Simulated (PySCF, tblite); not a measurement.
**C₅H₁₀OSeSi: geometry, infrared bands and NMR shifts**

Wanted: the infrared bands and NMR shifts of C₅H₁₀OSeSi (`CC(=O)[C@@H]1C[Si@@H](C)[Se]1`), by calculation.

Computed with tblite 0.8.0 and PySCF 2.14.0, with density-fitted response routines of our own, on a single molecule in the gas phase. Atoms count from 0, in the outputs and in this text.

### 1 The molecule as given

18 atoms, charge 0, multiplicity 1; geometry from: force field or distance geometry start.

Bonds of the start (Å): C0–C1 1.50, C1–O2 1.20, C1–C3 1.51, C3–C4 1.54, C4–Si5 1.86, Si5–C6 1.87, Si5–Se7 2.24, Se7–C3 1.97, C0–H8 1.11, C0–H9 1.12, C0–H10 1.11, C3–H11 1.13, C4–H12 1.11, C4–H13 1.11, Si5–H14 1.47, C6–H15 1.12, C6–H16 1.10, C6–H17 1.10.

### 2 Geometry optimisation with GFN2-xTB

What the job is given:

```
{"job": {"kind": "relax", "xc": "GFN2-xTB", "basis": "xTB"}, "charge": 0, "multiplicity": 1}
C     -2.996900     0.533100     0.978400
C     -1.929300     0.471000    -0.067500
O     -2.104500     0.983300    -1.143900
C     -0.618900    -0.228200     0.213000
C      0.598100     0.699800     0.091300
Si     1.490300    -0.216000    -1.254700
C      3.057900    -1.017300    -0.626800
Se    -0.256300    -1.612300    -1.134300
H     -3.917500     0.041000     0.593600
H     -3.236400     1.597300     1.212000
H     -2.703400     0.027800     1.917000
H     -0.622600    -0.716400     1.226800
H      1.195300     0.730200     1.027200
H      0.339500     1.725500    -0.257800
H      1.600500     0.527500    -2.519000
H      2.842100    -1.543700     0.343600
H      3.424300    -1.747700    -1.369900
H      3.829000    -0.248700    -0.454100
```

On the command line:

```bash
$ OMP_NUM_THREADS=1 python probes_run.py task.json out
```

This one command runs all jobs of the session in turn.

The program printed:

```text
step      E/eV     max force
  0    -673.61311    1.734
  1    -673.76150    0.659
  2    -673.80437    0.398
  3    -673.82629    0.306
  4    -673.84332    0.276
  5    -673.85344    0.301
  6    -673.86099    0.197
  7    -673.86494    0.171
  8    -673.86728    0.188
  9    -673.86951    0.175
 10    -673.87235    0.137
 11    -673.87399    0.129
 12    -673.87510    0.104
 13    -673.87596    0.059
 14    -673.87674    0.070
 15    -673.87761    0.073
 16    -673.87881    0.117
 17    -673.88045    0.128
 18    -673.88227    0.117
 19    -673.88370    0.084
 20    -673.88460    0.067
 21    -673.88528    0.076
 22    -673.88597    0.069
 23    -673.88667    0.067
 24    -673.88737    0.064
 25    -673.88810    0.066
 26    -673.88901    0.081
 27    -673.89022    0.083
 28    -673.89180    0.093
 29    -673.89354    0.084
 30    -673.89506    0.107
 31    -673.89617    0.106
 32    -673.89702    0.067
 33    -673.89774    0.060
 34    -673.89843    0.067
 35    -673.89920    0.091
 36    -673.90010    0.091
 37    -673.90111    0.118
 38    -673.90218    0.109
 39    -673.90340    0.112
 40    -673.90503    0.152
 41    -673.90752    0.165
 42    -673.91119    0.220
 43    -673.91594    0.257
 44    -673.92157    0.214
 45    -673.92844    0.227
 46    -673.93654    0.307
 47    -673.93773    0.531
 48    -673.95007    0.359
 49    -673.95699    0.173
 50    -673.96403    0.160
 51    -673.97244    0.235
 52    -673.97764    0.249
 53    -673.98444    0.169
 54    -673.99171    0.229
 55    -673.99797    0.288
 56    -674.00395    0.353
 57    -674.01020    0.207
 58    -674.01618    0.130
 59    -674.01842    0.119
 60    -674.02143    0.108
 61    -674.02289    0.106
 62    -674.02441    0.081
 63    -674.02585    0.094
 64    -674.02700    0.091
 65    -674.02760    0.061
 66    -674.02807    0.069
 67    -674.02846    0.063
 68    -674.02892    0.073
 69    -674.02923    0.037
 70    -674.02943    0.026
 71    -674.02955    0.024
 72    -674.02967    0.031
 73    -674.02981    0.040
 74    -674.02996    0.035
 75    -674.03012    0.027
 76    -674.03029    0.030
 77    -674.03050    0.033
 78    -674.03072    0.044
 79    -674.03094    0.048
 80    -674.03115    0.042
 81    -674.03142    0.045
 82    -674.03182    0.056
 83    -674.03239    0.063
 84    -674.03310    0.093
 85    -674.03383    0.090
 86    -674.03444    0.072
 87    -674.03493    0.057
 88    -674.03533    0.041
 89    -674.03563    0.047
 90    -674.03589    0.041
 91    -674.03612    0.034
 92    -674.03631    0.028
 93    -674.03645    0.026
 94    -674.03660    0.028
 95    -674.03682    0.034
 96    -674.03713    0.040
 97    -674.03751    0.043
 98    -674.03787    0.043
 99    -674.03821    0.047
100    -674.03857    0.061
101    -674.03904    0.062
102    -674.03966    0.055
103    -674.04030    0.057
104    -674.04076    0.059
105    -674.04160    0.092
106    -674.04306    0.093
107    -674.04464    0.294
108    -674.04699    0.166
109    -674.04935    0.115
110    -674.05223    0.209
111    -674.05401    0.124
112    -674.05581    0.197
113    -674.05841    0.141
114    -674.06083    0.140
115    -674.06370    0.239
116    -674.06547    0.133
117    -674.06702    0.080
118    -674.06851    0.069
119    -674.06895    0.063
120    -674.06947    0.047
121    -674.06988    0.049
122    -674.07042    0.063
123    -674.07095    0.074
124    -674.07145    0.059
125    -674.07177    0.047
126    -674.07194    0.041
127    -674.07205    0.046
128    -674.07218    0.033
129    -674.07237    0.026
130    -674.07248    0.022
131    -674.07257    0.021
132    -674.07264    0.018
133    -674.07273    0.020
134    -674.07286    0.020
135    -674.07297    0.020
136    -674.07305    0.031
137    -674.07310    0.025
138    -674.07315    0.025
139    -674.07320    0.023
140    -674.07324    0.019
141    -674.07329    0.019
142    -674.07333    0.019
143    -674.07338    0.014
144    -674.07342    0.013
145    -674.07346    0.013
146    -674.07350    0.017
147    -674.07355    0.019
148    -674.07362    0.028
149    -674.07374    0.045
150    -674.07395    0.066
151    -674.07434    0.086
152    -674.07492    0.097
153    -674.07570    0.082
154    -674.07642    0.083
155    -674.07621    0.101
156    -674.07721    0.067
157    -674.07741    0.044
158    -674.07776    0.037
159    -674.07821    0.075
160    -674.07850    0.061
161    -674.07885    0.041
162    -674.07910    0.101
163    -674.07941    0.039
164    -674.07959    0.026
165    -674.07984    0.042
166    -674.08001    0.028
167    -674.08028    0.027
168    -674.08064    0.048
169    -674.08101    0.046
170    -674.08131    0.057
171    -674.08169    0.067
172    -674.08166    0.115
173    -674.08259    0.073
174    -674.08324    0.064
175    -674.08430    0.073
176    -674.08527    0.075
177    -674.06499    0.665
178    -674.08641    0.080
179    -674.08701    0.070
180    -674.08836    0.080
181    -674.08344    0.406
182    -674.08972    0.055
183    -674.09043    0.060
184    -674.08787    0.376
185    -674.09215    0.049
186    -674.09292    0.048
187    -674.09283    0.238
188    -674.09452    0.056
189    -674.09500    0.054
190    -674.09597    0.129
191    -674.09660    0.075
192    -674.09720    0.080
193    -674.09860    0.103
194    -674.09963    0.088
195    -674.10038    0.068
196    -674.10107    0.086
197    -674.10199    0.066
198    -674.10282    0.058
199    -674.10366    0.052
200    -674.10449    0.087
201    -674.10544    0.052
202    -674.10555    0.140
203    -674.10648    0.059
204    -674.10683    0.049
205    -674.10728    0.058
206    -674.10756    0.046
207    -674.10795    0.037
208    -674.10818    0.045
209    -674.10834    0.030
210    -674.10842    0.070
211    -674.10851    0.045
212    -674.10861    0.028
213    -674.10873    0.031
214    -674.10895    0.034
215    -674.10921    0.041
216    -674.10950    0.048
217    -674.10998    0.071
218    -674.11059    0.082
219    -674.11120    0.082
220    -674.11196    0.064
221    -674.11248    0.043
222    -674.11318    0.068
223    -674.11345    0.054
224    -674.11377    0.022
225    -674.11383    0.059
226    -674.11397    0.032
227    -674.11408    0.020
228    -674.11421    0.017
229    -674.11429    0.022
230    -674.11435    0.019
231    -674.11440    0.014
232    -674.11444    0.012
233    -674.11448    0.012
234    -674.11450    0.010
```

Along the way: (not every step is listed)

| step | energy from step 0 (eV) | largest force (eV/Å) |
| --- | --- | --- |
| 0 | 0.0000 | 1.7340 |
| 1 | -0.1484 | 0.6592 |
| 2 | -0.1913 | 0.3977 |
| 3 | -0.2132 | 0.3058 |
| 4 | -0.2302 | 0.2765 |
| 5 | -0.2403 | 0.3015 |
| 6 | -0.2479 | 0.1969 |
| 7 | -0.2518 | 0.1711 |
| 8 | -0.2542 | 0.1880 |
| 30 | -0.2819 | 0.1069 |
| 52 | -0.3645 | 0.2494 |
| 74 | -0.4168 | 0.0347 |
| 96 | -0.4240 | 0.0399 |
| 118 | -0.4554 | 0.0689 |
| 140 | -0.4601 | 0.0185 |
| 162 | -0.4660 | 0.1007 |
| 184 | -0.4748 | 0.3760 |
| 206 | -0.4945 | 0.0462 |
| 228 | -0.5011 | 0.0169 |
| 229 | -0.5012 | 0.0220 |
| 230 | -0.5012 | 0.0194 |
| 231 | -0.5013 | 0.0142 |
| 232 | -0.5013 | 0.0118 |
| 233 | -0.5014 | 0.0117 |
| 234 | -0.5014 | 0.0097 |

Close pairs (by a distance rule), those that changed most:

| bond | before (Å) | after (Å) | change (Å) |
| --- | --- | --- | --- |
| Si5–Se7 | 2.239 | 2.344 | +0.105 |
| C3–Se7 | 1.965 | 2.019 | +0.053 |
| C4–Si5 | 1.856 | 1.907 | +0.051 |
| C6–H15 | 1.125 | 1.086 | -0.039 |
| C3–H11 | 1.125 | 1.090 | -0.035 |
| C0–H9 | 1.116 | 1.086 | -0.029 |
| Si5–C6 | 1.869 | 1.896 | +0.027 |
| C4–H13 | 1.114 | 1.089 | -0.025 |

The final coordinates are the input of the step that follows.

### 3 Harmonic vibrations with GFN2-xTB

What the job is given:

```
{"job": {"kind": "ir", "xc": "GFN2-xTB", "basis": "xTB"}, "charge": 0, "multiplicity": 1}
C     -3.047080     0.391392     0.463729
C     -1.637084     0.636438     0.006760
O     -1.354204     1.269089    -0.986479
C     -0.568331    -0.000557     0.837820
C      0.788080     0.663320     0.625641
Si     1.235938    -0.220135    -1.004027
C      2.978454    -0.964152    -1.084958
Se    -0.328807    -1.743428    -0.151997
H     -3.180576    -0.668460     0.674268
H     -3.753566     0.712979    -0.296315
H     -3.225938     0.947419     1.382682
H     -0.871807    -0.179968     1.869542
H      1.471010     0.391875     1.430673
H      0.700287     1.748047     0.597878
H      0.785345     0.368349    -2.259910
H      3.247721    -1.467256    -0.161163
H      3.039384    -1.688032    -1.889939
H      3.712415    -0.190602    -1.279192
```

The program printed:

```text
mode    cm-1     km/mol
  1      70.4      6.40
  2      76.7     10.17
  3     104.1      1.01
  4     107.4      2.05
  5     122.2      0.30
  6     141.3      0.41
  7     156.7      8.73
  8     272.7      2.01
  9     286.4      3.47
 10     323.0     50.60
 11     400.6      4.19
 12     495.8     11.60
 13     513.0    132.86
 14     588.2     14.78
 15     631.2     18.88
 16     638.5     76.47
 17     720.7     77.30
 18     740.3     13.56
 19     789.9     93.12
 20     815.4    127.80
 21     834.5    128.47
 22     861.0     16.78
 23     968.7     40.33
 24     988.5      9.10
 25    1023.7      4.95
 26    1063.0      9.34
 27    1110.5      4.51
 28    1149.4    115.10
 29    1202.7     14.75
 30    1280.1     71.81
 31    1359.6     15.98
 32    1365.1     48.07
 33    1444.9      7.99
 34    1446.6      5.83
 35    1454.0      9.20
 36    1465.3      0.59
 37    1475.2      0.95
 38    1726.2    253.21
 39    2294.0    217.48
 40    2959.8     22.91
 41    2986.7     21.23
 42    3000.3     14.51
 43    3014.9     12.00
 44    3020.1      5.72
 45    3039.5     13.87
 46    3057.2      9.55
 47    3058.3     12.94
 48    3060.6     19.98
```

Which atoms move in the most intense modes:

| cm⁻¹ | km/mol | atoms |
| --- | --- | --- |
| 513 | 132.9 | H14 81 % |
| 721 | 77.3 | C4 34 %, C6 13 %, C3 12 %, Si5 12 % |
| 790 | 93.1 | Si5 22 %, C6 21 %, H17 16 %, C4 11 % |
| 815 | 127.8 | H17 32 %, H16 16 %, C6 15 %, H15 14 % |
| 834 | 128.5 | H15 28 %, H16 24 %, C6 15 %, Si5 14 % |
| 1149 | 115.1 | C1 34 %, H11 27 %, H9 16 %, C0 11 % |
| 1726 | 253.2 | C1 62 %, O2 36 % |
| 2294 | 217.5 | H14 97 % |

### 4 Nuclear shieldings: PBE0/pcSseg-1

Settings changed since step 3:

```diff
@@ -1,2 +1,2 @@
-{"job": {"kind": "ir", "xc": "GFN2-xTB", "basis": "xTB"}, "charge": 0, "multiplicity": 1}
+{"job": {"kind": "nmr", "xc": "PBE0", "basis": "pcSseg-1"}, "charge": 0, "multiplicity": 1}
 C     -3.047080     0.391392     0.463729
```

Level: GIAO PBE0/pcSseg-1 NMR shielding, non-relativistic, gas phase.

The program printed:

```text
coarse grid: 69544 points
cycle   1  E = -2961.6699806609  dE = -1.659e-02  |g| = 1.062e+00  |ddm| = 4.044e+00
cycle   2  E = -2961.2536525189  dE =  4.163e-01  |g| = 1.721e+00  |ddm| = 2.673e+00
cycle   3  E = -2961.7994131313  dE = -5.458e-01  |g| = 3.911e-01  |ddm| = 2.291e+00
cycle   4  E = -2961.8278027007  dE = -2.839e-02  |g| = 8.524e-02  |ddm| = 3.762e-01
cycle   5  E = -2961.8293686663  dE = -1.566e-03  |g| = 2.570e-02  |ddm| = 9.243e-02
cycle   6  E = -2961.8295251802  dE = -1.565e-04  |g| = 9.554e-03  |ddm| = 3.640e-02
cycle   7  E = -2961.8295496237  dE = -2.444e-05  |g| = 2.780e-03  |ddm| = 1.255e-02
cycle   8  E = -2961.8295510020  dE = -1.378e-06  |g| = 5.795e-04  |ddm| = 3.212e-03
final grid: 145968 points
cycle   9  E = -2961.8295641651  dE =  8.755e-08  |g| = 9.996e-04  |ddm| = 2.497e-03
cycle  10  E = -2961.8295635691  dE =  5.961e-07  |g| = 2.022e-03  |ddm| = 2.399e-03
cycle  11  E = -2961.8295643700  dE = -8.009e-07  |g| = 1.462e-04  |ddm| = 1.639e-03
cycle  12  E = -2961.8295643752  dE = -5.155e-09  |g| = 1.549e-05  |ddm| = 1.884e-04
cycle  13  E = -2961.8295643752  dE = -6.276e-11  |g| = 6.476e-06  |ddm| = 2.455e-05
converged SCF energy = -2961.8295643752

GIAO shielding tensors (ppm)
atom      isotropic    diamagn.    paramagn.     s11        s22        s33       span
  0 C      157.927     251.539     -93.611    135.865    147.499    190.417     54.552
  1 C      -25.657     251.709    -277.366   -114.635    -64.570    102.234    216.869
  2 O     -254.468     403.660    -658.127   -761.858   -348.786    347.242   1109.100
  3 C      137.718     256.090    -118.372    126.859    135.098    151.196     24.338
  4 C      159.983     252.749     -92.766    139.564    164.553    175.830     36.266
  5 Si     330.779     879.332    -548.553    269.056    344.724    378.558    109.502
  6 C      181.466     253.309     -71.843    174.047    177.456    192.897     18.850
  7 Se    1500.095    3004.359   -1504.264    861.658   1273.660   2364.966   1503.308
  8 H       29.036      30.354      -1.319     24.500     30.449     32.158      7.658
  9 H       29.639      27.938       1.701     25.941     27.547     35.430      9.490
 10 H       29.716      28.784       0.932     25.981     28.456     34.712      8.730
 11 H       27.995      35.275      -7.279     23.595     26.193     34.197     10.602
 12 H       29.486      32.649      -3.162     26.619     27.681     34.159      7.539
 13 H       30.053      31.861      -1.808     25.227     27.002     37.931     12.705
 14 H       25.589      29.242      -3.653     21.055     25.547     30.166      9.111
 15 H       30.971      30.888       0.084     26.298     30.003     36.613     10.315
 16 H       31.233      28.459       2.774     27.137     28.345     38.215     11.077
 17 H       31.278      28.549       2.729     26.915     28.071     38.849     11.933
```

Wall time 1.7 min (1 thread of Arm Neoverse N1, shared host); peak memory 1.1 GiB.

Shifts follow as δ = σ(reference) − σ, with reference shieldings (ppm) from runs at the same level and on the same kind of geometry: ¹H TMS 31.72, ¹³C TMS 186.9, ²⁹Si TMS 349.2, ¹⁷O H2O 336.1, ⁷⁷Se Me2Se 1758. The references are single molecules in the gas phase, so shifts against H2O, NH3, PH3, H3PO4 or CFCl3 are not on the usual liquid scales and can be off by tens of ppm. Atoms listed in one row are averaged.

| atoms | environment | σ (ppm) | δ (ppm) |
| --- | --- | --- | --- |
| C1 | ketone carbonyl carbon | -25.7 | 212.6 |
| C3 | sp3 CH bonded to Se, α to a carbonyl | 137.7 | 49.2 |
| C0 | methyl carbon α to a carbonyl | 157.9 | 29.0 |
| C4 | sp3 CH2 bonded to Si | 160.0 | 26.9 |
| C6 | methyl carbon bonded to Si | 181.5 | 5.5 |
| H14 | hydrogen on a silicon bonded to 2 C, Se, in a 4-membered ring | 25.59 | 6.13 |
| H11 | hydrogen on an sp3 CH bonded to Se, α to a carbonyl | 28.00 | 3.72 |
| H8, H9, H10 | hydrogen on a methyl carbon α to a carbonyl | 29.46 | 2.25 |
| H12 | hydrogen on an sp3 CH2 bonded to Si | 29.49 | 2.23 |
| H13 | hydrogen on an sp3 CH2 bonded to Si | 30.05 | 1.66 |
| H15, H16, H17 | hydrogen on a methyl carbon bonded to Si | 31.16 | 0.56 |
| O2 | ketone oxygen | -254.5 | 590.5 |
| Si5 | silicon bonded to 2 C, Se, H, in a 4-membered ring | 330.8 | 18.4 |
| Se7 | selenium bonded to C, Si, in a 4-membered ring | 1500 | 258 |

Charges from the same density, by scheme (e):

| atoms | Mulliken | IAO | Hirshfeld | ESP fit |
| --- | --- | --- | --- | --- |
| C0 | -0.22 | -0.47 | -0.13 | -0.78 |
| C1 | 0.25 | 0.38 | 0.15 | 0.68 |
| O2 | -0.37 | -0.43 | -0.22 | -0.49 |
| C3 | -0.41 | -0.23 | -0.04 | -0.21 |
| C4 | -0.38 | -0.54 | -0.17 | -0.54 |
| Si5 | 0.82 | 0.83 | 0.35 | 0.73 |
| C6 | -0.62 | -0.72 | -0.21 | -0.61 |
| Se7 | -0.34 | -0.17 | -0.08 | -0.27 |

Mayer bond orders: C0–C1 1.02, C1–O2 1.96, C1–C3 0.84, C3–C4 0.97, C4–Si5 0.91, Si5–C6 0.97, Si5–Se7 0.84, Se7–C3 0.97.

Ring of atoms C3, C4, Si5, Se7: NICS(0) -3.1, NICS(1) -0.6, NICS(1)zz 6.8 ppm (means of both faces).

The two faces differ (NICS(1)zz 10.1 and 3.5 ppm).

Orbitals, density, ELF and potential are computed afterwards from the orbital file.

Frontier orbitals at PBE0/pcSseg-1, with the share of their density that lies nearest to each atom:

| orbital | energy (eV) | lies on |
| --- | --- | --- |
| HOMO | -6.40 | Se7 73 %; O2 7 % |
| LUMO | -1.07 | Se7 32 %; C1 23 %; O2 15 % |

ELF in a plane through or near 7 of the atoms.

Ten even steps from '0' (0.00) to '9' (1.00):
```
0000000000000000000000000000
0000000000000000000000000000
0000000000000000000000000000
0000000000265100000000000000
0000000001899600000000000000
0000000002999810110000000000
0000000000799743320038710000
0000011000373286420099980000
0001465312584396652399981000
0003898654379655975589960000
0003899782553202493846410000
0001477581861102635679840000
0000023343125103762399981000
0000001015998102441099991000
0000000006998000220049720000
0000000004896000000001000000
0000000001452000000000000000
0000000000000000000000000000
0000000000000000000000000000
0000000000000000000000000000
```
The map spans 12.9 Å across and 9.0 Å up, centred on the molecule. Atoms in the plane (x, y in Å): C1 (1.7, -0.3), C4 (-0.4, 1.0), Si5 (-1.5, -0.6), H9 (3.6, -1.2), H10 (3.6, 0.6), H12 (-0.9, 1.9), H17 (-3.9, -0.1).

log10 of the density (e/Å³) in the same plane.

Ten even steps from ' ' (-4.0) to '@' (1.7):
```
                                                        
                                                        
                  ....::::::....                        
                  ::--------::::::....                  
                ..--==++++====----::::....              
          ....::::--++****++++====----::::::....        
      ..::--------==++**##****++++====--====--::..      
    ..::--==========++**######****++====++++++--::..    
    ::--==++++++++++++**########****++++****++==--..    
    ::==++**************##******####******##**==--::    
  ..::==++**####****%%%%**++++**##@@######**++==--::    
    ::--++**********@@@@**++++**######**####**==--::    
    ::--==++++++++********++++++**********##**==--..    
    ..::--========++******++==++**++++++++**++==::..    
      ..::::------==++++++==--========--======--..      
        ....::::::--======--::------::::::::::....      
            ....::::------::..................          
                ....::::::....                          
                                                        
                                                        
```
The map spans 12.9 Å across and 9.0 Å up, centred on the molecule. Atoms in the plane (x, y in Å): C1 (1.7, -0.3), C4 (-0.4, 1.0), Si5 (-1.5, -0.6), H9 (3.6, -1.2), H10 (3.6, 0.6), H12 (-0.9, 1.9), H17 (-3.9, -0.1).

On the surface of density 0.002 e/bohr³ the electrostatic potential runs from -1.65 V near O2 to 1.18 V near Si5.

### 5 What came out

```
                                                              quantity                                   value
                             strongest single infrared mode (GFN2-xTB)                   1726 cm⁻¹, 253 km/mol
                                          zero-point energy (GFN2-xTB)                           85.4 kcal/mol
                                ¹³C shifts against TMS (PBE0/pcSseg-1)        212.6, 49.2, 29.0, 26.9, 5.5 ppm
¹H shifts against TMS (PBE0/pcSseg-1, means over atoms taken as alike)  6.13, 3.72, 2.25, 2.23, 1.66, 0.56 ppm
                                ¹⁷O shifts against H2O (PBE0/pcSseg-1)                               590.5 ppm
                               ²⁹Si shifts against TMS (PBE0/pcSseg-1)                                18.4 ppm
                             ⁷⁷Se shifts against Me2Se (PBE0/pcSseg-1)                                 258 ppm
                                 surface potential, least and greatest                      -1.65 V and 1.18 V
```

**Reading.** Relaxing lowered the energy by 0.501 eV in 234 steps; the close pair that moved most is Si5–Se7, from 2.239 to 2.344 Å. No mode is imaginary among the 48: a minimum at this level. The strongest single mode, at 1726 cm⁻¹, moves mainly C1 and O2. GFN2-xTB is a fitted tight-binding method: band positions and strengths are rough. Its intensities can rank the bands wrongly. The most deshielded carbon is C1 (ketone carbonyl carbon), at 212.6 ppm: low-lying n→π* states of the double bond to the heteroatom give a large paramagnetic term (-277 ppm). At PBE0/pcSseg-1: The largest span, 1503 ppm, is at Se7, where the paramagnetic term is -1504 ppm. At PBE0/pcSseg-1, counted by nearest atom on the grid, the HOMO lies on Se7 73 %; O2 7 %, the LUMO on Se7 32 %; C1 23 %. Spin-orbit coupling is left out, which matters for shieldings and couplings at and beside the heavy atoms.
